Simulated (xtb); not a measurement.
# C4H6GeN2O2 (SMILES [CH3][Ge]([CH3])([N]=C=O)[N]=C=O) at GFN2-xTB

Wanted: a geometry optimisation of C4H6GeN2O2. 

The results are computed with xtb 6.7.1.

### Step 1. Starting point

C4H6GeN2O2: 15 atoms, total charge 0, spin state singlet. SMILES: `[CH3][Ge]([CH3])([N]=C=O)[N]=C=O`. All atoms were displaced at random from a relaxed shape. The run starts from this shape.

Bond lengths: Ge1–N2 1.786 Å, N2–C3 1.364 Å, C3–O4 1.143 Å, Ge1–N5 1.858 Å, N5–C6 1.117 Å, C6–O7 1.162 Å, Ge1–C8 1.988 Å, Ge1–C12 1.907 Å, C8–H9 1.075 Å, C8–H10 1.090 Å, C8–H11 1.019 Å, C12–H13 1.156 Å, C12–H14 1.083 Å, C12–H15 1.095 Å. Some angles: Ge1–N2–C3 175.3°, N2–Ge1–N5 97.2°, N2–Ge1–C8 105.3°, N2–Ge1–C12 106.2°, N5–Ge1–C8 111.1°, N5–Ge1–C12 107.5°, C8–Ge1–C12 125.6°, N2–C3–O4 173.3°, Ge1–N5–C6 177.2°, N5–C6–O7 174.4°.

### Step 2. A structure relaxation at GFN2-xTB

The input, input.inp:

```
$opt
   engine=rf
$end
```

The input, mol.coord:

```
$coord
     -0.259837342136      0.058373639990     -0.333536660996  ge
      0.054764263092      0.152160747555      3.025489320048  n
      0.116747279979      0.107298649356      5.602735603335  c
      0.283251048820     -0.155222103877      7.740696151692  o
      3.168031361629     -0.012717856819     -1.094491576861  n
      5.210900891394      0.012453295161     -1.626373891898  c
      7.316490431236     -0.168563570317     -2.225813915890  o
     -1.788795852310      3.357098460398     -1.279023332930  c
     -1.598481534298      3.505385269397     -3.295984717527  h
     -0.716168406711      4.985116414024     -0.617033374213  h
     -3.612646124231      3.482614069595     -0.671911020872  h
     -1.612522199404     -3.186626266695     -1.125558674350  c
     -3.684417922444     -3.499583810194     -0.508355224786  h
     -0.536512144043     -4.822108638514     -0.529916999868  h
     -1.817236230485     -3.379340536885     -3.175023348290  h
$end
```

The run is started by

```sh
xtb --opt normal --input input.inp -- mol.coord > run.log 2> xtb.err
```

Output:

```text
* xtb version 6.7.1
   ID    Z sym.   atoms
    1   32 ge     1
    2    7 n      2, 5
    3    6 c      3, 6, 8, 12
    4    8 o      4, 7
    5    1 h      9-11, 13-15

           -------------------------------------------------
          |                Calculation Setup                |
           -------------------------------------------------

          program call               : xtb --opt normal --input input.inp -- mol.coord
          coordinate file            : mol.coord
          omp threads                :                     1

           -------------------------------------------------
          |                 G F N 2 - x T B                 |
           -------------------------------------------------

      * Hamiltonian:
        H0-scaling (s, p, d)           1.850000    2.230000    2.230000
        zeta-weighting                 0.500000
      * Dispersion:
        s8                             2.700000
        a1                             0.520000
        a2                             5.000000
        s9                             5.000000
      * Repulsion:
        kExp                           1.500000    1.000000
        rExp                           1.000000
      * Coulomb:
        alpha                          2.000000
        third order                    shell-resolved
        anisotropic                    true
        a3                             3.000000
        a5                             4.000000
        cn-shift                       1.200000
        cn-exp                         4.000000
        max-rad                        5.000000

          ...................................................
          :                      SETUP                      :
          :.................................................:
          :  # basis functions                  48          :
          :  # atomic orbitals                  47          :
          :  # shells                           25          :
          :  # electrons                        48          :
          :  max. iterations                   250          :
          :  Hamiltonian                  GFN2-xTB          :
          :  restarted?                      false          :
          :  GBSA solvation                  false          :
          :  PC potential                    false          :
          :  electronic temp.          300.0000000     K    :
          :  accuracy                    1.0000000          :
          :  -> integral cutoff          0.2500000E+02      :
          :  -> integral neglect         0.1000000E-07      :
          :  -> SCF convergence          0.1000000E-05 Eh   :
          :  -> wf. convergence          0.1000000E-03 e    :
          :  Broyden damping             0.4000000          :
          :  net charge                          0          :
          :  unpaired electrons                  0          :
          ...................................................

 iter      E             dE          RMSdq      gap      omega  full diag
   1    -26.8878831 -0.268879E+02  0.847E+00    4.73       0.0  T
   2    -26.0637487  0.824134E+00  0.921E+00    4.45       1.0  T
   3    -27.9013902 -0.183764E+01  0.360E+00    5.38       1.0  T
[... 9 lines of this table left out ...]
  13    -27.9257549 -0.338892E-08  0.193E-04    4.95     133.7  T

   *** convergence criteria satisfied after 13 iterations ***

         #    Occupation            Energy/Eh            Energy/eV
      -------------------------------------------------------------
         1        2.0000           -0.7640032             -20.7896
       ...           ...                  ...                  ...
        18        2.0000           -0.4884672             -13.2919
        19        2.0000           -0.4769583             -12.9787
        20        2.0000           -0.4637262             -12.6186
[... 8 lines of this table left out ...]
        29                         -0.1433445              -3.9006
       ...                                ...                  ...
        47                          1.6771332              45.6371
      -------------------------------------------------------------
                  HL-Gap            0.1817500 Eh            4.9457 eV
             Fermi-level           -0.3235681 Eh           -8.8047 eV

 SCC (total)                   0 d,  0 h,  0 min,  0.032 sec
 SCC setup                      ...        0 min,  0.000 sec (  0.925%)
 Dispersion                     ...        0 min,  0.000 sec (  0.854%)
 classical contributions        ...        0 min,  0.000 sec (  0.345%)
 integral evaluation            ...        0 min,  0.005 sec ( 14.572%)
 iterations                     ...        0 min,  0.016 sec ( 49.047%)
 molecular gradient             ...        0 min,  0.011 sec ( 33.214%)
 printout                       ...        0 min,  0.000 sec (  0.909%)

[... 3 lines left out ...]
         :: total energy             -27.527066018439 Eh    ::
[... 39 lines left out ...]
          :   energy convergence         0.5000000E-05 Eh   :
          :   grad. convergence          0.1000000E-02 Eh/α :
[... 26 lines left out ...]
 * total energy  :   -27.5270660 Eh     change       -0.6674483E-10 Eh
[... 16 lines left out ...]
 * total energy  :   -27.5882068 Eh     change       -0.6114075E-01 Eh
[... 16 lines left out ...]
 * total energy  :   -27.5905033 Eh     change       -0.2296505E-02 Eh
[... 16 lines left out ...]
 * total energy  :   -27.5912779 Eh     change       -0.7746662E-03 Eh
[... 16 lines left out ...]
 * total energy  :   -27.5907917 Eh     change        0.4862293E-03 Eh
[... 16 lines left out ...]
 * total energy  :   -27.5930393 Eh     change       -0.2247584E-02 Eh
[... 16 lines left out ...]
 * total energy  :   -27.5931110 Eh     change       -0.7174798E-04 Eh
[... 16 lines left out ...]
 * total energy  :   -27.5930248 Eh     change        0.8620549E-04 Eh
[... 16 lines left out ...]
 * total energy  :   -27.5933129 Eh     change       -0.2880254E-03 Eh
[... 18 lines left out ...]
 * total energy  :   -27.5933506 Eh     change       -0.3778014E-04 Eh
[... 18 lines left out ...]
 * total energy  :   -27.5933760 Eh     change       -0.2537320E-04 Eh
[... 18 lines left out ...]
 * total energy  :   -27.5933854 Eh     change       -0.9359348E-05 Eh
[... 18 lines left out ...]
 * total energy  :   -27.5933967 Eh     change       -0.1136921E-04 Eh
[... 18 lines left out ...]
 * total energy  :   -27.5934123 Eh     change       -0.1552557E-04 Eh
[... 18 lines left out ...]
 * total energy  :   -27.5934210 Eh     change       -0.8736526E-05 Eh
[... 18 lines left out ...]
 * total energy  :   -27.5934336 Eh     change       -0.1262908E-04 Eh
[... 16 lines left out ...]
 * total energy  :   -27.5934533 Eh     change       -0.1963358E-04 Eh
[... 16 lines left out ...]
 * total energy  :   -27.5934660 Eh     change       -0.1273845E-04 Eh
[... 16 lines left out ...]
 * total energy  :   -27.5934770 Eh     change       -0.1103544E-04 Eh
[... 18 lines left out ...]
 * total energy  :   -27.5934859 Eh     change       -0.8811011E-05 Eh
[... 29 lines left out ...]
 * total energy  :   -27.5934917 Eh     change       -0.5845606E-05 Eh
[... 18 lines left out ...]
 * total energy  :   -27.5934146 Eh     change        0.7708475E-04 Eh
[... 18 lines left out ...]
 * total energy  :   -27.5934856 Eh     change       -0.7093752E-04 Eh
[... 18 lines left out ...]
 * total energy  :   -27.5934898 Eh     change       -0.4289836E-05 Eh
[... 18 lines left out ...]
 * total energy  :   -27.5933367 Eh     change        0.1531750E-03 Eh
[... 18 lines left out ...]
 * total energy  :   -27.5934790 Eh     change       -0.1423755E-03 Eh
[... 17 lines left out ...]
 * total energy  :   -27.5934971 Eh     change       -0.1810213E-04 Eh
[... 17 lines left out ...]
 * total energy  :   -27.5934979 Eh     change       -0.7527567E-06 Eh
[... 4 lines left out ...]
   *** GEOMETRY OPTIMIZATION CONVERGED AFTER 28 ITERATIONS ***
[... 2 lines left out ...]
 total energy gain   :        -0.0664319 Eh      -41.6866 kcal/mol
[... 15 lines left out ...]
 final structure:
[... 37 lines left out ...]
          |                Final Singlepoint                |
[... 18 lines left out ...]
          :  -> SCF convergence          0.1000000E-05 Eh   :
          :  -> wf. convergence          0.1000000E-03 e    :
[... 10 lines left out ...]
   *** convergence criteria satisfied after 3 iterations ***
[... 16 lines left out ...]
 SCC (total)                   0 d,  0 h,  0 min,  0.027 sec
 SCC setup                      ...        0 min,  0.000 sec (  0.548%)
 Dispersion                     ...        0 min,  0.000 sec (  0.439%)
 classical contributions        ...        0 min,  0.000 sec (  0.132%)
 integral evaluation            ...        0 min,  0.004 sec ( 15.709%)
 iterations                     ...        0 min,  0.009 sec ( 35.290%)
 molecular gradient             ...        0 min,  0.011 sec ( 40.742%)
 printout                       ...        0 min,  0.002 sec (  6.968%)

         :::::::::::::::::::::::::::::::::::::::::::::::::::::
         ::                     SUMMARY                     ::
         :::::::::::::::::::::::::::::::::::::::::::::::::::::
         :: total energy             -27.593497898021 Eh    ::
         :: gradient norm              0.000445296105 Eh/a0 ::
         :: HOMO-LUMO gap              6.006354199595 eV    ::
         ::.................................................::
         :: SCC energy               -27.987756375482 Eh    ::
         :: -> isotropic ES            0.046423045120 Eh    ::
         :: -> anisotropic ES          0.007730574840 Eh    ::
         :: -> anisotropic XC          0.012215613442 Eh    ::
         :: -> dispersion             -0.010685070280 Eh    ::
         :: repulsion energy           0.394258477461 Eh    ::
         :: add. restraining           0.000000000000 Eh    ::
         :: total charge              -0.000000000000 e     ::
         :::::::::::::::::::::::::::::::::::::::::::::::::::::

           -------------------------------------------------
          |                Property Printout                |
           -------------------------------------------------

    * Orbital Energies and Occupations

         #    Occupation            Energy/Eh            Energy/eV
      -------------------------------------------------------------
         1        2.0000           -0.7416408             -20.1811
       ...           ...                  ...                  ...
        12        2.0000           -0.5754508             -15.6588
        13        2.0000           -0.5715320             -15.5522
        14        2.0000           -0.5219073             -14.2018
[... 20 lines of this table left out ...]
        35                          0.1572632               4.2794
       ...                                ...                  ...
        47                          1.3572915              36.9338
      -------------------------------------------------------------
                  HL-Gap            0.2207295 Eh            6.0064 eV
             Fermi-level           -0.3140900 Eh           -8.5468 eV

     #   Z          covCN         q      C6AA      α(0)
     1  32 ge       3.461     0.282   169.631    23.571
     2   7 n        1.744    -0.256    27.440     7.753
     3   6 c        1.777     0.325    23.965     7.914
[... 11 lines of this table left out ...]
    15   1 h        0.925     0.070     2.083     2.257

 Mol. C6AA /au·bohr⁶  :       3614.958671
 Mol. C8AA /au·bohr⁸  :     120079.337271
 Mol. α(0) /au        :         94.158029

Wiberg/Mayer (AO) data.
largest (>0.10) Wiberg bond orders for each atom

 ---------------------------------------------------------------------------
     #   Z sym  total        # sym  WBO       # sym  WBO       # sym  WBO
 ---------------------------------------------------------------------------
     1  32 ge   3.885 --     5 n    0.926     2 n    0.924     8 c    0.865
                            12 c    0.863
     2   7 n    3.447 --     3 c    2.003     1 ge   0.924     4 o    0.365
     3   6 c    3.946 --     2 n    2.003     4 o    1.894
     4   8 o    2.321 --     3 c    1.894     2 n    0.365
[... 12 lines of this table left out ...]
    15   1 h    0.994 --    12 c    0.963
 ---------------------------------------------------------------------------

Topologies differ in total number of bonds
Writing topology from bond orders to xtbtopo.mol

molecular dipole:
                 x           y           z       tot (Debye)
 q only:       -1.608       0.007      -1.151
   full:       -1.620      -0.009      -1.157       5.060
molecular quadrupole (traceless):
                xx          xy          yy          xz          yz          zz
 q only:       -4.879      -0.346      11.525       2.935       0.407      -6.646
  q+dip:       -4.989      -0.239      12.009       3.314       0.240      -7.020
   full:       -5.426      -0.301      12.875       3.342       0.397      -7.449

           -------------------------------------------------
          |                Geometry Summary                 |
           -------------------------------------------------

      molecular mass/u    :      186.7303545
   center of mass at/Å    :        0.4624649       0.0182453       0.3132064
  moments of inertia/u·Å² :        0.4056333E+03   0.5729490E+03   0.7845526E+03
rotational constants/cm⁻¹ :        0.4155880E-01   0.2942257E-01   0.2148694E-01

 * 14 selected distances

     #   Z          #   Z                                           value/Å
     1  32 ge       2   7 n                                       1.8096703
     2   7 n        3   6 c                                       1.1881206
     3   6 c        4   8 o                                       1.1559781
     1  32 ge       5   7 n                                       1.8084589
     5   7 n        6   6 c                                       1.1877641
     6   6 c        7   8 o                                       1.1559392
     1  32 ge       8   6 c                                       1.9746147
     8   6 c        9   1 h                                       1.0863407
     8   6 c       10   1 h                                       1.0870229
     8   6 c       11   1 h                                       1.0862552
     1  32 ge      12   6 c                                       1.9756522 (max)
    12   6 c       13   1 h                                       1.0863521
    12   6 c       14   1 h                                       1.0870244
    12   6 c       15   1 h                                       1.0861896 (min)

 * 5 distinct bonds (by element types)

   Z      Z             #   av. dist./Å        max./Å        min./Å
   1 H    6 C           6     1.0865308     1.0870244     1.0861896
   6 C    7 N           2     1.1879424     1.1881206     1.1877641
   6 C    8 O           2     1.1559586     1.1559781     1.1559392
   6 C   32 Ge          2     1.9751335     1.9756522     1.9746147
   7 N   32 Ge          2     1.8090646     1.8096703     1.8084589

optimized geometry written to: xtbopt.coord

           -------------------------------------------------
          | TOTAL ENERGY              -27.593497898021 Eh   |
          | GRADIENT NORM               0.000445296105 Eh/α |
          | HOMO-LUMO GAP               6.006354199595 eV   |
           -------------------------------------------------

------------------------------------------------------------------------
------------------------------------------------------------------------
 total:
 * wall-time:     0 d,  0 h,  0 min,  0.930 sec
 *  cpu-time:     0 d,  0 h,  0 min,  0.809 sec
 * ratio c/w:     0.870 speedup
 SCF:
 * wall-time:     0 d,  0 h,  0 min,  0.032 sec
 *  cpu-time:     0 d,  0 h,  0 min,  0.032 sec
 * ratio c/w:     0.994 speedup
 ANC optimizer:
 * wall-time:     0 d,  0 h,  0 min,  0.848 sec
 *  cpu-time:     0 d,  0 h,  0 min,  0.745 sec
 * ratio c/w:     0.879 speedup
```

Standard error:

```text
normal termination of xtb
```

Wall time 1.2 s (1 thread of AMD EPYC (Zen 3), shared host).

Steps, from the record of the run:

```
step  energy from the first frame kept (eV)
   0                                 0.0000
   2                                -1.7262
   4                                -1.7341
   6                                -1.7972
   8                                -1.8027
  10                                -1.8044
  12                                -1.8050
  14                                -1.8056
  16                                -1.8065
  18                                -1.8071
  20                                -1.8075
  22                                -1.8074
  24                                -1.8033
  26                                -1.8077
  27                                -1.8077
```

After the run. Bond lengths: Ge1–N2 1.810 Å, N2–C3 1.188 Å, C3–O4 1.156 Å, Ge1–N5 1.808 Å, N5–C6 1.188 Å, C6–O7 1.156 Å, Ge1–C8 1.975 Å, Ge1–C12 1.976 Å, C8–H9 1.086 Å, C8–H10 1.087 Å, C8–H11 1.086 Å, C12–H13 1.086 Å, C12–H14 1.087 Å, C12–H15 1.086 Å. Some angles: Ge1–N2–C3 164.3°, N2–Ge1–N5 104.8°, N2–Ge1–C8 106.3°, N2–Ge1–C12 108.8°, N5–Ge1–C8 108.5°, N5–Ge1–C12 106.5°, C8–Ge1–C12 120.8°, N2–C3–O4 176.8°, Ge1–N5–C6 166.5°, N5–C6–O7 177.1°.

### Step 3. Results

At GFN2-xTB:

| quantity | value |
| --- | --- |
| total energy at the end | -27.59350 Eh |
| dipole moment | 5.06 D |
| HOMO energy | -11.55 eV |
| LUMO energy | -5.54 eV |
| HOMO–LUMO gap | 6.01 eV |
| dispersion energy | -28.05 kJ/mol |
| mean polarisability (D4 model) | 94.2 bohr³ |

What this shows: At the final geometry: Bond lengths: Ge1–N2 1.810 Å, N2–C3 1.188 Å, C3–O4 1.156 Å, Ge1–N5 1.808 Å, N5–C6 1.188 Å, C6–O7 1.156 Å, Ge1–C8 1.975 Å, Ge1–C12 1.976 Å, C8–H9 1.086 Å, C8–H10 1.087 Å, C8–H11 1.086 Å, C12–H13 1.086 Å, C12–H14 1.087 Å, C12–H15 1.086 Å. Some angles: Ge1–N2–C3 164.3°, N2–Ge1–N5 104.8°, N2–Ge1–C8 106.3°, N2–Ge1–C12 108.8°, N5–Ge1–C8 108.5°, N5–Ge1–C12 106.5°, C8–Ge1–C12 120.8°, N2–C3–O4 176.8°, Ge1–N5–C6 166.5°, N5–C6–O7 177.1°. The optimisation took 28 steps and changed the energy by -1.808 eV. Mulliken charges run from -0.28 on O7 to +0.32 on C6.
